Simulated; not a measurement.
# CoCl2 (R-3m): equation of state, part 3 of 4

How stiff is CoCl2 (R-3m)? Energies and pressures are computed at volumes on both sides of the relaxed cell and fitted.

DFT PBE+U (U_eff = 3.3 eV on Co 3d), scalar-relativistic, plane waves, PAW. The steps go on from the part before. The runs add the D3(BJ) dispersion term to the functional named.

## 4. Volume × 0.960

Input file input.yaml:

```yaml
crystal:
  lattice:
    - [1.7641720265, -1.0185451911, 11.2898917921]
    - [0.0, 2.0370903922, 11.2898917912]
    - [-1.7641720265, -1.0185451911, 11.2898917921]
  atoms:
    - { symbol: Co, position: [0.5, 0.5, -0.5], spin: 2.88 }
    - { symbol: Cl, position: [0.3724314775, 0.3724314775, 0.3724314775] }
    - { symbol: Cl, position: [0.1275685224, 0.1275685224, 0.1275685224] }
    - { symbol: Co, position: [1.0, 1.0, 0.0], spin: -2.88 }
    - { symbol: Cl, position: [0.8724314776, 0.8724314776, 0.8724314776] }
    - { symbol: Cl, position: [0.6275685225, 0.6275685225, 0.6275685225] }
basis:
  ecutwfc: 420
  ecutrho_ratio: 4
kpoints:
  mp_grid: { grid: [8, 8, 8] }
hamiltonian:
  xc: pbe
  hubbard:
    sites:
      - { species: Co, l: d, u_eff: 3.3, starting_ns: start.occupation_matrices }
    ns_hold: { iters: 6 }
  dispersion: d3bj
scf:
  occupations: { method: gaussian, width: 0.05 }
  lower_state_search: "off"
output:
  forces: true
  stress: true
  eigenvalues: true
  populations: true
magnetization:
  spin_polarized: true
relax:
  f_tol: 0.01
  max_steps: 40
  cell: { stress_tol: 0.1, fix: [volume] }
```

start.occupation_matrices holds the open shells' occupation matrices from the neighbouring geometry.

Command:

```console
$ dft run input.yaml --threads 4 --pin off --max-ram 10240MiB --backend cpu --events-out ev --progress --plain --runs-dir out
```

The program printed:

```text
Warning: RAYON_NUM_THREADS=4 ignored (pool sized by the plan → 4); use --threads N
basis.fft_grid_basis auto: the FFT boxes are laid along the combinations [[1, 0, -1], [0, 1, -1], [0, 0, 1]] of the cell's own vectors, 3.528, 3.528 and 11.472 Å long. The dense box has 24×24×80 points. Along the cell's own vectors, as sized, it would have 80×80×80, 11.11 times as many. Of the 12 symmetry operations that the crystal satisfies within crystal.symmetry.tolerance (time reversal apart; of a slab, those that keep its plane) the dense box along the cell's own vectors carries 12, and the one as laid loses 8 of those. basis.fft_grid_basis: typed keeps the cell's own vectors: state it where this run's energies or levels are differenced outside the engine with another run's, or held beside a run that keeps those vectors.
Co: projections on atomic orbitals take those of the free atom [Ne] 3s2 3p6 3d7 4s2, of charge +0.00 (hamiltonian.pseudopotentials.projection_atoms); the dataset's partial waves leave at most 1.4e-6 of an orbital's norm unspanned inside its sphere
Cl: projections on atomic orbitals take those of the free atom [Ne] 3s2 3p5, of charge +0.00 (hamiltonian.pseudopotentials.projection_atoms); the dataset's partial waves leave at most 2.1e-7 of an orbital's norm unspanned inside its sphere
hamiltonian.hubbard.sites[].starting_ns: atoms 0, 3 take their starting occupation matrices from start.occupation_matrices, whose run converged (SHA-256 )
Engine: dft, x86_64-unknown-linux-gnu
Pseudopotentials: kind: paw
Pseudopotential: Co, paw, valence charge 17, recommended cutoff 420 eV (normal), Co.paw
Pseudopotential: Cl, paw, valence charge 7, recommended cutoff 420 eV (normal), Cl.paw
Functional definition: PBE
  parameter kappa = 0.804
  parameter beta = 0.06672455060314922
  exchange = pbe_x(kappa = kappa, mu = beta*pi^2/3)
  correlation = pbe_c(beta = beta)
Crystal: 6 atoms, lattice volume = 121.720 Å³
Basis set: ecut = 420 eV, 2371 PW (Γ), FFT grids on a1−a3, a2−a3, a3, exchange–correlation on 48×48×160 points (8 copies of the dense FFT grid, shifted against one another)
Bands: 41, of which v1, the nominal top of the filled ones, is band 31 counted from 1 (30 counted from 0)
Symmetry: 12 space group operations
Space group: R-3m (ITA 166), of the structure as read, at distance tolerance 5.0e-5 Å
Magnetic group: BNS 166.102 (UNI 1332), of the structure as read, at distance tolerance 5.0e-5 Å
k-points: 65 of 512
Non-local potential: Co, projectors of the file, l = 0: 3, l = 1: 2, l = 2: 3, l = 3: 1
Non-local potential: Cl, projectors of the file, l = 0: 2, l = 1: 2, l = 2: 2
PAW form: soft (Blöchl's): semilocal exchange-correlation on the pseudo side does not see the compensation charge
PAW one-centre angular grid: Co, 590 points (default); XC on 64 Gauss nodes
PAW one-centre angular grid: Cl, 110 points (default); XC on 64 Gauss nodes
Initial density: superposition of atomic densities (chi_scale 0.1, normalization cell, long waves kept (reshape's long-wave potential 0.20 eV rms))
Starting moments: Σ|m| = 5.76 μB on 2 of 6 sites
Starting magnetic order: antiferromagnet; a translation exchanges its spin sublattices: spin-degenerate at every k-point
Initial wavefunctions: pseudopotential atomic-orbital guess
Functional: x = pbe(κ = 0.804, μ = 0.2195149727645171), c = pbe(β = 0.06672455060314922)
WARN: the translation (0.5, 0.5, 0.5) carries every atom to within crystal.symmetry.tolerance of an atom of its element with the starting moment reversed, but both spin channels are solved: site 2 translated lies 1.73e-10 (fractional; 3.39e-9 Å) from site 5 (counted from 0 in this solve's list of atoms, which can differ from the deck's where the deck declares a space group, asks for a supercell or sets defects), and one channel is solved only where every such distance is under 5.68e-14 (fractional). A two-channel solve makes about twice the Hamiltonian applications of a one-channel solve. Where the deck types every atom, coordinates typed digit for digit as the partner's plus the translation, between 0 and 1 (0.2553 and 0.7553), lie under that distance; relaxed ones, or ones converted from Cartesian, may not. crystal.symmetry.spin_inversion_symmetry: false solves both channels without this notice (see the input reference for what else it changes)
SCF iter   1: F=—  HF=-14593.022097 eV  |F-HF|=—  |Δ(HF+E_count)|=         —  Δρ=2.52e-1 (↑2.52e-1 ↓2.52e-1)  dr2=2.14e2  dr2_m=2.22e1  M=-0.000 μB ∫|m|=1.846 μB  β_m=0.30  ethr=3.10e-3  ⟨swp⟩=6.8  Hψ=21499  notcnv=0  defer=45
preconditioner: auto → Kerker (q_TF=auto, 2.438 Å⁻¹)  [metal: Δε(μ)=0.001 eV  Ē_g=11.923 eV  σ=0.050 eV  W_gap=0.01  n_scr=38 (ndim 8)  ℏωp=22.8 eV  f_vac=0.054  D(μ)=10.12/eV (n_scr^D=114)]
spin=Collinear: Kerker preconditioning applied to the charge; magnetization (m = ρ↑ − ρ↓) channel mixes plain (no charge-response kernel on spin).
SCF iter   2: F=—  HF=-14575.693431 eV  |F-HF|=—  |Δ(HF+E_count)|=    1.73e1  Δρ=9.14e-2 (↑9.14e-2 ↓9.14e-2)  dr2=1.09e1  dr2_m=2.86e0  M=0.000 μB ∫|m|=5.987 μB  β_m=1.00  ethr=3.10e-3  ⟨swp⟩=4.0  Hψ=14711  notcnv=0  defer=436
preconditioner: auto → Resta (q_TF=auto, 2.438 Å⁻¹)  ε∞=5.2  [insulator: Δε(μ)=2.287 eV  Ē_g=11.096 eV  σ=0.050 eV  W_gap=1.00  n_scr=38 (ndim 8)  ℏωp=22.8 eV  f_vac=0.035  D(μ)=0.00/eV (n_scr^D=0)  ε∞_Penn≈5.2]
spin=Collinear: Resta preconditioning applied to the charge; magnetization (m = ρ↑ − ρ↓) channel mixes plain (no charge-response kernel on spin).
SCF iter   3: F=—  HF=-14572.866616 eV  |F-HF|=—  |Δ(HF+E_count)|=    2.83e0  Δρ=3.67e-2 (↑3.67e-2 ↓3.67e-2)  dr2=2.59e0  dr2_m=1.23e-2  M=0.000 μB ∫|m|=6.011 μB  β_m=1.00  ethr=3.10e-3  ⟨swp⟩=3.2  Hψ=11826  notcnv=0  defer=486
SCF iter   4: F=—  HF=-14573.139118 eV  |F-HF|=—  |Δ(HF+E_count)|=   2.73e-1  Δρ=1.13e-2 (↑1.13e-2 ↓1.13e-2)  dr2=5.34e-1  dr2_m=1.02e-2  M=0.000 μB ∫|m|=6.002 μB  β_m=0.30  ethr=3.10e-3  ⟨swp⟩=2.9  Hψ=11526  notcnv=0  defer=488
Mixer restart at iter 4: flushing history
spin-set hold released at iteration 4 (site moments contracting): the magnetisation degrees of freedom join the quasi-Newton model from the next iteration; the mixer history was flushed
SCF iter   5: F=—  HF=-14573.350821 eV  |F-HF|=—  |Δ(HF+E_count)|=   2.12e-1  Δρ=7.58e-3 (↑7.58e-3 ↓7.58e-3)  dr2=1.36e-1  dr2_m=1.30e-2  M=0.000 μB ∫|m|=6.016 μB  β_m=0.46  ethr=8.62e-4  ⟨swp⟩=3.0  Hψ=9327  notcnv=0  defer=488
SCF iter   6: F=—  HF=-14573.630854 eV  |F-HF|=—  |Δ(HF+E_count)|=   2.80e-1  Δρ=4.86e-3 (↑4.86e-3 ↓4.86e-3)  dr2=6.02e-2  dr2_m=6.65e-3  M=0.000 μB ∫|m|=6.018 μB  β_m=0.73  ethr=2.19e-4  ⟨swp⟩=2.1  Hψ=11038  notcnv=0  defer=480
SCF iter   7: F=—  HF=-14573.748683 eV  |F-HF|=—  |Δ(HF+E_count)|=   1.18e-1  Δρ=8.45e-4 (↑8.45e-4 ↓8.45e-4)  dr2=3.33e-3  dr2_m=1.35e-4  M=0.000 μB ∫|m|=6.020 μB  β_m=0.73  ethr=9.71e-5  ⟨swp⟩=2.0  Hψ=9700  notcnv=0  defer=480
Mixer restart at iter 7: flushing history
SCF iter   8: F=—  HF=-14573.750648 eV  |F-HF|=—  |Δ(HF+E_count)|=         —  Δρ=4.90e-4 (↑4.90e-4 ↓4.90e-4)  dr2=1.22e-3  dr2_m=1.14e-5  M=0.000 μB ∫|m|=6.019 μB  β_m=0.73  ethr=5.37e-6  ⟨swp⟩=2.0  Hψ=7560  notcnv=0  defer=480
SCF iter   9: F=—  HF=-14573.751110 eV  |F-HF|=—  |Δ(HF+E_count)|=   4.62e-4  Δρ=3.18e-4 (↑3.18e-4 ↓3.18e-4)  dr2=3.95e-4  dr2_m=3.54e-6  M=0.000 μB ∫|m|=6.019 μB  β_m=0.69  ethr=1.97e-6  ⟨swp⟩=2.0  Hψ=7710  notcnv=0  defer=480
SCF iter  10: F=—  HF=-14573.751213 eV  |F-HF|=—  |Δ(HF+E_count)|=   1.03e-4  Δρ=2.52e-4 (↑2.52e-4 ↓2.52e-4)  dr2=2.97e-4  dr2_m=3.35e-6  M=0.000 μB ∫|m|=6.019 μB  β_m=0.68  ethr=6.37e-7  ⟨swp⟩=2.0  Hψ=9092  notcnv=0  defer=480
SCF iter  11: F=—  HF=-14573.751335 eV  |F-HF|=—  |Δ(HF+E_count)|=   1.22e-4  Δρ=8.55e-5 (↑8.55e-5 ↓8.55e-5)  dr2=1.98e-5  dr2_m=7.03e-7  M=0.000 μB ∫|m|=6.019 μB  β_m=0.84  ethr=4.79e-7  ⟨swp⟩=2.0  Hψ=7430  notcnv=0  defer=480
SCF iter  12: F=—  HF=-14573.751352 eV  |F-HF|=—  |Δ(HF+E_count)|=   1.69e-5  Δρ=8.71e-6 (↑8.71e-6 ↓8.71e-6)  dr2=3.01e-7  dr2_m=2.05e-8  M=0.000 μB ∫|m|=6.019 μB  β_m=0.86  ethr=3.19e-8  ⟨swp⟩=2.0  Hψ=7566  notcnv=0  defer=480
iter 13 did not close the SCF: its close was put off until two iterations running show no level that it waits for move by more than its bar (scf_convergence_deferred on its scf_iter line)
SCF iter  13: F=-14573.751353 eV  HF=-14573.751353 eV  |F-HF|=7.24e-8  |Δ(HF+E_count)|=   9.03e-7  Δρ=4.37e-6 (↑4.37e-6 ↓4.36e-6)  dr2=4.29e-8  dr2_m=5.00e-9  M=0.000 μB ∫|m|=6.019 μB  β_m=0.93  ethr=1.61e-10  ⟨swp⟩=11.8  Hψ=27617  notcnv=0
iter 14 did not close the SCF: its close was put off until two iterations running show no level that it waits for move by more than its bar (scf_convergence_deferred on its scf_iter line)
SCF iter  14: F=-14573.751353 eV  HF=-14573.751353 eV  |F-HF|=5.41e-9  |Δ(HF+E_count)|=   9.78e-8  Δρ=2.12e-6 (↑2.12e-6 ↓2.09e-6)  dr2=1.36e-8  dr2_m=7.48e-10  M=0.000 μB ∫|m|=6.019 μB  β_m=0.92  ethr=6.92e-11  ⟨swp⟩=2.9  Hψ=18266  notcnv=0
SCF iter  15: F=-14573.751353 eV  HF=-14573.751353 eV  |F-HF|=3.82e-11  |Δ(HF+E_count)|=   1.60e-9  Δρ=6.34e-7 (↑6.29e-7 ↓6.34e-7)  dr2=7.13e-10  dr2_m=6.86e-11  M=0.000 μB ∫|m|=6.019 μB  ethr=2.20e-11  ⟨swp⟩=2.1  Hψ=14611  notcnv=0
WARN: dispersion: an atom stands within reach of a switch of its C6 between two reference coordination numbers of its element: through that C6 alone, e_disp changes by 0.025 eV or more while the distances to its neighbours run over a stretch of 0.05 Å that contains this geometry (sites counted from 0 in the run's list of atoms or, in a supercell that it derives, in that cell's: here a list of 6) — site 0 (Co): coordination number 5.030 (about 4.68 to 5.38 with every neighbour 0.05 Å farther or nearer), switch near 5.352 between the references 2.926 (weight 1.00) and 7.779 (weight 0.00), e_disp changing by some 0.04 eV; site 3 (Co): coordination number 5.030 (about 4.68 to 5.38 with every neighbour 0.05 Å farther or nearer), switch near 5.352 between the references 2.926 (weight 1.00) and 7.779 (weight 0.00), e_disp changing by some 0.04 eV; some 0.07 eV in sum. This is how the published method behaves, and the energy and the forces stay consistent. Where you compare this geometry's total energy with another's, compare their components.e_disp too, and, where the geometries are yours to choose, keep both on one side of the switch, which a site's coordination number tells: a relaxation that ends in reach of it can search the other side under relax.adjacent_minimum: search, except where no move that the cell, the constraints and the symmetry allow carries the atom there
SCF 1 converged in 15 iterations: F = -14573.751353 eV  dr2 = 7.13e-10
relax step   1: F+E_penalty+E_count = -14573.75135305 eV  Δ(F+E_penalty+E_count) = +0.000e0 eV  max|allowed force component| = 1.379e-1 eV/Å  Δτ_max = 0.0000 Å  P = +1.740 GPa  Ω = 121.720 Å³  fix = [volume]  reactions: volume +1.740 GPa  (15 SCF iters, dr2 threshold 1.00e-7 eV, accepted)
[... 22 lines left out ...]
relax step   2: F+E_penalty+E_count = -14573.75692171 eV  Δ(F+E_penalty+E_count) = -5.569e-3 eV  max|allowed force component| = 1.239e-2 eV/Å  Δτ_max = 0.0162 Å  P = +1.122 GPa  Ω = 121.720 Å³  energy of the carried Pulay correction = +1.197e-17 eV  fix = [volume]  reactions: volume +1.122 GPa  (12 SCF iters, dr2 threshold 6.00e-7 eV, accepted)
[... 19 lines left out ...]
relax step   3: F+E_penalty+E_count = -14573.75716738 eV  Δ(F+E_penalty+E_count) = -2.457e-4 eV  max|allowed force component| = 1.599e-3 eV/Å  Δτ_max = 0.0025 Å  P = +1.016 GPa  Ω = 121.720 Å³  energy of the carried Pulay correction = +2.394e-17 eV  fix = [volume]  reactions: volume +1.016 GPa  (13 SCF iters, dr2 threshold 3.27e-8 eV, accepted)
[... 13 lines left out ...]
relax step   4: F+E_penalty+E_count = -14573.75718845 eV  Δ(F+E_penalty+E_count) = -2.107e-5 eV  max|allowed force component| = 1.608e-3 eV/Å  Δτ_max = 0.0000 Å  P = +1.016 GPa  Ω = 121.720 Å³  fix = [volume]  reactions: volume +1.016 GPa  stress off target by 2.35e-2 GPa on what of the cell is left free  SCF on the basis re-selected at this cell (its energy is not comparable with the rows above)  (7 SCF iters)
basis re-selected at this cell: Δ(F+E_penalty+E_count) = -2.107e-5 eV, ΔP = +0.000 GPa vs the last step (what re-selecting the basis moved, of the pressure what is left beyond the Pulay correction that the steps carried, after the strain that the cell walked since its last selection, with what the two solves' SCF thresholds leave and, on support functions, any second-order correction that the steps lacked; it is no measure of the basis error at this ecutwfc). This SCF's stress stands 2.35e-2 GPa from its target on what of the cell is left free (relax.cell.stress_tol is 1.00e-1 GPa) and its largest allowed force component is 1.61e-3 eV/Å (relax.f_tol is 1.00e-2 eV/Å): within both
SCF converged after 7 iterations
Stability not checked: this state was not tested for a lower state beside it, because at the end of the SCF the Hubbard occupations were still held fixed (held_rows; see scf.lower_state_search)
Magnetization: 0.0000 μB (31.0000 up, 31.0000 down)
Absolute magnetization: 6.0133 μB (∫|ρ↑−ρ↓|, with the PAW one-centre terms)
Spin contamination: 3.0057 ħ² per cell (⟨S²⟩ above its minimum at these occupations)
Per-site moments (μB) at R_I (Å): [(2.6103308603657327, 1.0067993936738626), (-0.12192206960108658, 1.0067993938821747), (0.12192204532051946, 1.0067993936738635), (-2.610330807363608, 1.0067993938821727), (0.12192204532051694, 1.0067993936738626), (-0.12192206960108644, 1.0067993938821727)]
Free energy (F): -14573.757188 eV
Harris-Foulkes:  -14573.757188 eV  (|F-HF|=1.82e-12)
Internal energy: -14573.757188 eV  (E = F + TS)
E sigma→0 (E₀):  -14573.757188 eV
Fermi energy:    6.105265 eV
--- Per-component energies (eV) ---
  E_band       = -981.832739
  E_kinetic    = 1528.939198
  E_local      = -10470.167874  (includes V_loc(G=0)·N_el)
  E_nonlocal   = 1043.662162
  E_hartree    = 4398.078099
  E_xc         = -738.161746
  E_vxc        = -887.214715  (∫ρ·V_xc dr)
  E_hubbard    = 1.112366  (on-site DFT+U / exact-exchange correction)
  E_vhub       = -21.977195  (the Hubbard potential's part of the band-sum identity)
  E_paw        = -5673.896359  (= ΣΔE_a)
  E_vpaw       = -971.231176  (= ΣTr[D̂ρ^β])
  E_aug_tail   = 0.000532  (compensation charges beyond the density's cutoff)
  E_ewald      = -4661.884272
  E_disp       = -1.439297  (pairwise vdW)
  E_smearing   = -0.000000  (= −TS)
  E_closure    = -0.000000  (closes the sum)
  Σ components = -14573.757188   (vs F -14573.757188, Δ=0.00e0)
  E_U(N_0), held occupations = 1.112366346 eV
--- Specified on-site occupations, and those of the state reported ---
  electrons in the specified blocks: 14.6617 specified, 14.6678 found
  site 3 (l=d) ↑: largest change of an orbital's occupation 0.0026; electrons 2.3436 specified, 2.3470 found; spectral distance 0.0024
  site 0 (l=d) ↓: largest change of an orbital's occupation 0.0026; electrons 2.3436 specified, 2.3470 found; spectral distance 0.0024
  site 0 (l=d) ↑: largest change of an orbital's occupation 0.0001; electrons 4.9873 specified, 4.9869 found; spectral distance 0.0002
  site 3 (l=d) ↓: largest change of an orbital's occupation 0.0001; electrons 4.9873 specified, 4.9869 found; spectral distance 0.0002
--- Forces (eV/Å), atoms counted from 1 ---
  atom   1  Co     0.00000000     0.00000000     0.00000000
  atom   2  Cl     0.00000000    -0.00000000    -0.00160774
  atom   3  Cl    -0.00000000     0.00000000     0.00160773
  atom   4  Co    -0.00000000     0.00000000     0.00000000
  atom   5  Cl     0.00000000    -0.00000000    -0.00160773
  atom   6  Cl    -0.00000000     0.00000000     0.00160774
  max |Σ_I F_I| component: 4.63e-18 eV/Å
--- Stress (GPa, compression-positive) ---
        1.027619       0.000000       0.000000
        0.000000       1.027619      -0.000000
        0.000000      -0.000000       0.992325
  P = ⅓ Tr σ = 1.0159 GPa (10.159 kbar)
--- Band table (eV; the first three rows and the last of 130) ---
  k-point 0 ↑: bands = ["-91.2337", "-88.0586", "-54.9786", "-54.2563", "-54.2563", "-51.5610", "-51.3051", "-51.3051", "-10.0590", "-9.8005", "-9.2360", "-8.9227", "-0.4671", "-0.1298", "-0.1298", "0.9722", "1.6831", "1.6831", "2.0907", "2.7836", "2.7836", "2.8686", "3.2227", "3.2227", "3.8170", "3.8170", "4.0118", "4.0118", "4.3351", "4.8348", "4.8348", "7.4114", "8.1995", "8.1995", "9.9152", "11.2792", "11.3154", "11.6551", "14.3322", "14.3322", "14.7870"]
[... 3 lines left out ...]
Occupation matrices written to <dir>
--- Relaxed structure (3 steps of the walk, 3 accepted, 1 SCFs on fresh bases) ---
  F+E_penalty+E_count = -14573.75718845 eV   max|allowed force component| = 1.608e-3 eV/Å   (the final SCF, on the basis selected at the relaxed cell)
  cell:  # Å, volume = 121.7201 Å³
    - [1.7703842102278757, -1.0221317970381343, 11.210799545868637]
    - [-3.323816431130615e-28, 2.044263603994245, 11.210799544964377]
    - [-1.7703842102278757, -1.0221317970381343, 11.210799545868637]
  atoms:
    - { symbol: Co, position: [0.4999999999999999, 0.5, -0.5] }
    - { symbol: Cl, position: [0.3729815596266965, 0.37298155962669655, 0.3729815596266965] }
    - { symbol: Cl, position: [0.12701844040078658, 0.12701844040078655, 0.12701844040078658] }
    - { symbol: Co, position: [0.9999999999999998, 1.0, -1.1102230246251565e-16] }
    - { symbol: Cl, position: [0.8729815595992133, 0.8729815595992133, 0.8729815595992133] }
    - { symbol: Cl, position: [0.6270184403733035, 0.6270184403733035, 0.6270184403733035] }
--- Löwdin populations: 6 sites ---
  site symbol       q [e]    m [muB]
     0     Co     15.9027     2.6379
     1     Cl      7.4650    -0.1764
     2     Cl      7.4650     0.1764
     3     Co     15.9027    -2.6379
     4     Cl      7.4650     0.1764
     5     Cl      7.4650    -0.1764
  spilling = 0.005395 (of n_electrons = 62.000000)
```

Run time: 49 s. Hardware: 4 threads of Intel Xeon Platinum 8488C (Sapphire Rapids), shared host; peak memory 0.96 GiB.

Step by step:

```csv
step,energy from step 1 (meV/atom),largest force component (eV/Å),pressure (GPa),volume (Å³/atom)
1,0.0,0.138,1.74,20.287
2,-0.9,0.012,1.12,20.287
3,-1.0,0.002,1.02,20.287
4,-1.0,0.002,1.02,20.287
```

Step 1 is the start. Step 4 repeats the geometry before it on a plane-wave basis chosen anew for the final cell, which leaves the energy as it was.

This gives: volume 20.287 Å³/atom, pressure 1.02 GPa, mesh gap 2.54 eV, moments in the atoms' spheres Co 2.61, -2.61; Cl -0.12, 0.12 μB.

(Part 3 of 4 ends here.)
